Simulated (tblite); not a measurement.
# IPEA1-xTB run of SiHSeCl3 (SMILES Cl[Si](Cl)(Cl)[SeH])

What is the electronic atomisation energy of SiHSeCl3 at IPEA1-xTB? Input form: a Python script.

Program for the calculation: tblite 0.8.0.

15 further runs of the same task are left out: 15 set aside as unsound or not needed.

## 1. The molecule

The species is SiHSeCl3 (6 atoms), meant as a singlet with charge 0. As SMILES, `Cl[Si](Cl)(Cl)[SeH]`. The coordinates come from a PBE0-D4/def2-TZVP relaxation.

Bond lengths: Cl1–Si2 2.034 Å, Si2–Cl3 2.031 Å, Si2–Cl4 2.034 Å, Si2–Se5 2.249 Å, Se5–H6 1.471 Å. Angles: Cl1–Si2–Cl3 109.4°, Cl1–Si2–Cl4 107.1°, Cl1–Si2–Se5 112.4°, Cl3–Si2–Cl4 109.4°, Cl3–Si2–Se5 106.1°, Cl4–Si2–Se5 112.4°, Si2–Se5–H6 91.5°.

## 2. Energy and gradient at IPEA1-xTB

run.py reads:

```python
import json
import numpy as np
from tblite.interface import Calculator

symbols = ["Cl", "Si", "Cl", "Cl", "Se", "H"]
numbers = np.array([17, 14, 17, 17, 34, 1])
positions = np.array([  # bohr
    [-1.496096, -1.834357, 3.253541],
    [0.388717, -0.807858, 0.065573],
    [3.990724, -2.121218, 0.237350],
    [-1.424287, -2.447006, -2.900163],
    [0.692963, 3.410200, -0.349410],
    [-2.072652, 3.679297, -0.394386],
])

xtb = Calculator("IPEA1-xTB", numbers, positions, charge=0, uhf=0)
xtb.set("accuracy", 0.1)
xtb.add("spin-polarization", 1.0)
result = xtb.singlepoint()

print(f"Energy: {result.get('energy'):.8f} Eh")
eps = np.atleast_2d(result.get("orbital-energies")) * 27.211386
occ = np.atleast_2d(result.get("orbital-occupations"))
filled = occ.sum(axis=0) if eps.shape[0] == 1 else occ[0]
homo = np.nonzero(filled > 0.5)[0].max()
print("  MO   occupation   energy/eV")
for i in range(max(0, homo - 4), min(eps.shape[1], homo + 5)):
    print(f"{i + 1:4d} {filled[i]:10.4f} {eps[0, i]:12.4f}")
mu = result.get("dipole") * 2.541746
print(f"Dipole moment: {np.linalg.norm(mu):.4f} D, components " + " ".join(f"{c:.4f}" for c in mu))
q = result.get("charges")
g = result.get("gradient")
print("atom     charge      dE/dx        dE/dy        dE/dz   (Eh/bohr)")
for i, s in enumerate(symbols):
    print(f"{s:<2}{i + 1:<3} {q[i]:9.4f} {g[i, 0]:12.7f} {g[i, 1]:12.7f} {g[i, 2]:12.7f}")
print(f"gradient norm {np.linalg.norm(g):.6f} Eh/bohr")
out = {k: np.asarray(result.get(k)).tolist() for k in ("energy", "gradient", "charges", "dipole", "orbital-energies", "orbital-occupations")}
out.update(symbols=symbols, positions=(positions * 0.529177210903).tolist())
json.dump(out, open("results.json", "w"))
```

On the command line:

```sh
$ python run.py
```

Log:

```text
------------------------------------------------------------
  cycle        total energy    energy error   density error
------------------------------------------------------------
      1     -19.36314100623  -1.9416778E+01   3.4459449E-01
      2     -19.37552201341  -1.2381007E-02   2.0211812E-01
      3     -19.35620035172   1.9321662E-02   5.7469171E-02
      4     -19.37729716152  -2.1096810E-02   1.7244712E-02
      5     -19.37862185265  -1.3246911E-03   3.8407007E-03
      6     -19.37869524231  -7.3389661E-05   2.3601849E-03
      7     -19.37872376642  -2.8524103E-05   9.8793665E-04
      8     -19.37873057090  -6.8044806E-06   1.9947878E-05
      9     -19.37873056303   7.8632070E-09   3.8550708E-05
     10     -19.37873057089  -7.8589899E-09   4.6195474E-06
     11     -19.37873057104  -1.4144774E-10   4.3862517E-07
------------------------------------------------------------

 total:                                   0.038 sec
Energy: -19.37873057 Eh
  MO   occupation   energy/eV
  12     1.0000     -13.2393
  13     1.0000     -13.2374
  14     1.0000     -13.1035
  15     1.0000     -12.4729
  16     1.0000     -11.6870
  17     0.0000      -5.4391
  18     0.0000      -4.4295
  19     0.0000      -4.2993
  20     0.0000      -4.2513
Dipole moment: 1.7899 D, components -0.8954 1.5417 -0.1594
atom     charge      dE/dx        dE/dy        dE/dz   (Eh/bohr)
Cl1     -0.1269   -0.0118985   -0.0056811    0.0211573
Si2      0.3558   -0.0072412    0.0078263   -0.0008772
Cl3     -0.1188    0.0269473   -0.0087323    0.0011835
Cl4     -0.1269   -0.0114086   -0.0097633   -0.0198766
Se5     -0.1084    0.0278311    0.0171685   -0.0015189
H 6      0.1252   -0.0242301   -0.0008181   -0.0000680
gradient norm 0.061804 Eh/bohr
```

Wall time 0.46 s (1 thread of Intel Xeon at 2.50GHz (Skylake/Cascade Lake), shared host).

## 3. The Cl atom: a single-point energy at IPEA1-xTB

xtb_job.py reads:

```python
# IPEA1-xTB single point
import json
import numpy as np
from tblite.interface import Calculator

symbols = ["Cl"]
numbers = np.array([17])
positions = np.array([  # bohr
    [0.000000, 0.000000, 0.000000],
])

tb = Calculator("IPEA1-xTB", numbers, positions, charge=0, uhf=1)
tb.set("accuracy", 0.1)
tb.add("spin-polarization", 1.0)
wfn = tb.singlepoint()

print(f"total energy: {wfn.get('energy') * 627.5095:.8f} kcal/mol")
eps = np.atleast_2d(wfn.get("orbital-energies")) * 27.211386
occ = np.atleast_2d(wfn.get("orbital-occupations"))
filled = occ.sum(axis=0) if eps.shape[0] == 1 else occ[0]
homo = np.nonzero(filled > 0.5)[0].max()
print("  MO   occupation   energy/eV")
for i in range(max(0, homo - 4), min(eps.shape[1], homo + 5)):
    print(f"{i + 1:4d} {filled[i]:10.4f} {eps[0, i]:12.4f}")
mu = wfn.get("dipole") * 2.541746
print(f"Dipole moment: {np.linalg.norm(mu):.4f} D, components " + " ".join(f"{c:.4f}" for c in mu))
q = wfn.get("charges")
print("Charges:", " ".join(f"{s}{i + 1}={c:+.4f}" for i, (s, c) in enumerate(zip(symbols, q))))
out = {k: np.asarray(wfn.get(k)).tolist() for k in ("energy", "gradient", "charges", "dipole", "orbital-energies", "orbital-occupations")}
out.update(symbols=symbols, positions=(positions * 0.529177210903).tolist())
json.dump(out, open("results.json", "w"))
```

Run the same way, it converges to -4.28127 Eh (log not shown).

## 4. The H atom: a single-point energy at IPEA1-xTB

script.py reads:

```python
import json
import numpy as np
from tblite.interface import Calculator

symbols = ["H"]
numbers = np.array([1])
positions = np.array([
    [0.000000, 0.000000, 0.000000],
]) / 0.5291772  # angstrom to bohr

xtb = Calculator("IPEA1-xTB", numbers, positions, charge=0, uhf=1)
xtb.set("verbosity", 0)
xtb.set("accuracy", 0.1)
xtb.add("spin-polarization", 1.0)
result = xtb.singlepoint()

print(f"total energy: {result.get('energy') * 27.211386:.8f} eV")
eps = np.atleast_2d(result.get("orbital-energies")) * 27.211386
occ = np.atleast_2d(result.get("orbital-occupations"))
filled = occ.sum(axis=0) if eps.shape[0] == 1 else occ[0]
homo = np.nonzero(filled > 0.5)[0].max()
print("  MO   occupation   energy/eV")
for i in range(max(0, homo - 4), min(eps.shape[1], homo + 5)):
    print(f"{i + 1:4d} {filled[i]:10.4f} {eps[0, i]:12.4f}")
mu = result.get("dipole") * 2.541746
print(f"Dipole moment: {np.linalg.norm(mu):.4f} D, components " + " ".join(f"{c:.4f}" for c in mu))
q = result.get("charges")
print("Charges:", " ".join(f"{s}{i + 1}={c:+.4f}" for i, (s, c) in enumerate(zip(symbols, q))))
out = {k: np.asarray(result.get(k)).tolist() for k in ("energy", "gradient", "charges", "dipole", "orbital-energies", "orbital-occupations")}
out.update(symbols=symbols, positions=(positions * 0.529177210903).tolist())
json.dump(out, open("results.json", "w"))
```

Run the same way, it converges to -0.42249 Eh (log not shown).

## 5. The Se atom: the energy at IPEA1-xTB

calc.py reads:

```python
import json
import numpy as np
from tblite.interface import Calculator

symbols = ["Se"]
numbers = np.array([34])
positions = np.array([  # bohr
    [0.000000, 0.000000, 0.000000],
])

calc = Calculator("IPEA1-xTB", numbers, positions, charge=0, uhf=2)
calc.set("verbosity", 0)
calc.set("accuracy", 0.1)
calc.add("spin-polarization", 1.0)
wfn = calc.singlepoint()

print(f"E(total): {wfn.get('energy') * 627.5095:.8f} kcal/mol")
eps = np.atleast_2d(wfn.get("orbital-energies")) * 27.211386
occ = np.atleast_2d(wfn.get("orbital-occupations"))
filled = occ.sum(axis=0) if eps.shape[0] == 1 else occ[0]
homo = np.nonzero(filled > 0.5)[0].max()
print("  MO   occupation   energy/eV")
for i in range(max(0, homo - 4), min(eps.shape[1], homo + 5)):
    print(f"{i + 1:4d} {filled[i]:10.4f} {eps[0, i]:12.4f}")
mu = wfn.get("dipole") * 2.541746
print(f"Dipole moment: {np.linalg.norm(mu):.4f} D, components " + " ".join(f"{c:.4f}" for c in mu))
q = wfn.get("charges")
print("Charges:", " ".join(f"{s}{i + 1}={c:+.4f}" for i, (s, c) in enumerate(zip(symbols, q))))
out = {k: np.asarray(wfn.get(k)).tolist() for k in ("energy", "gradient", "charges", "dipole", "orbital-energies", "orbital-occupations")}
out.update(symbols=symbols, positions=(positions * 0.529177210903).tolist())
json.dump(out, open("results.json", "w"))
```

Run the same way, it converges to -3.38850 Eh (log not shown).

## 6. The Si atom: a single-point energy at IPEA1-xTB

molecule.xyz reads:

```xyz
1

Si     0.000000     0.000000     0.000000
```

job.py reads:

```python
# IPEA1-xTB single point
import json
import numpy as np
from tblite.interface import Calculator
from tblite.interface import symbols_to_numbers

symbols = list(map(str, np.loadtxt("molecule.xyz", skiprows=2, usecols=0, dtype=str, ndmin=1)))
numbers = np.array(symbols_to_numbers(symbols))
positions = np.loadtxt("molecule.xyz", skiprows=2, usecols=(1, 2, 3), ndmin=2) / 0.5291772

tb = Calculator("IPEA1-xTB", numbers, positions, charge=0, uhf=2)
tb.set("accuracy", 0.1)
tb.add("spin-polarization", 1.0)
wfn = tb.singlepoint()

print(f"E(total): {wfn.get('energy') * 2625.4996:.8f} kJ/mol")
eps = np.atleast_2d(wfn.get("orbital-energies")) * 27.211386
occ = np.atleast_2d(wfn.get("orbital-occupations"))
filled = occ.sum(axis=0) if eps.shape[0] == 1 else occ[0]
homo = np.nonzero(filled > 0.5)[0].max()
print(f"HOMO {eps[0, homo]:.4f} eV")
if homo + 1 < eps.shape[1]:
    print(f"LUMO {eps[0, homo + 1]:.4f} eV, gap {eps[0, homo + 1] - eps[0, homo]:.4f} eV")
mu = wfn.get("dipole") * 2.541746
print(f"dipole: {np.linalg.norm(mu):.4f} D, components " + " ".join(f"{c:.4f}" for c in mu))
q = wfn.get("charges")
print("Charges:", " ".join(f"{s}{i + 1}={c:+.4f}" for i, (s, c) in enumerate(zip(symbols, q))))
out = {k: np.asarray(wfn.get(k)).tolist() for k in ("energy", "gradient", "charges", "dipole", "orbital-energies", "orbital-occupations")}
out.update(symbols=symbols, positions=(positions * 0.529177210903).tolist())
json.dump(out, open("results.json", "w"))
```

Run the same way, it converges to -1.65220 Eh (log not shown).

## 7. What came out

Level: IPEA1-xTB.

| quantity | value |
| --- | --- |
| molecule: total energy | -19.37873 Eh |
| molecule: dipole moment | 1.79 D |
| molecule: HOMO energy | -11.69 eV |
| molecule: LUMO energy | -5.44 eV |
| molecule: HOMO–LUMO gap | 6.25 eV |
| molecule: largest force on an atom | 1.683 eV/Å |
| Cl atom: total energy | -4.28127 Eh |
| Cl atom: dipole moment | 0.00 D |
| Cl atom: HOMO energy (as the program lists it) | -13.90 eV |
| Cl atom: LUMO energy (as the program lists it) | -2.18 eV |
| Cl atom: largest force on an atom | 0.000 eV/Å |
| H atom: total energy | -0.42249 Eh |
| H atom: dipole moment | 0.00 D |
| H atom: HOMO energy (as the program lists it) | -12.47 eV |
| H atom: largest force on an atom | 0.000 eV/Å |
| Se atom: total energy | -3.38850 Eh |
| Se atom: dipole moment | 0.00 D |
| Se atom: HOMO energy (as the program lists it) | -12.10 eV |
| Se atom: LUMO energy (as the program lists it) | -1.63 eV |
| Se atom: largest force on an atom | 0.000 eV/Å |
| Si atom: total energy | -1.65220 Eh |
| Si atom: dipole moment | 0.00 D |
| Si atom: HOMO energy (as the program lists it) | -8.34 eV |
| Si atom: LUMO energy (as the program lists it) | -3.14 eV |
| Si atom: largest force on an atom | 0.000 eV/Å |
| electronic atomisation energy | 29.163 eV |

What this shows: Taking the molecule apart into free atoms costs 29.16 eV (673 kcal/mol), before zero-point energy and without spin-orbit coupling. The largest force (molecule) is 1.68 eV/Å: the shape isn't a stationary point for this species at this level. Tight-binding and semi-empirical models aren't fitted to free atoms, so this value can be far from the true one.
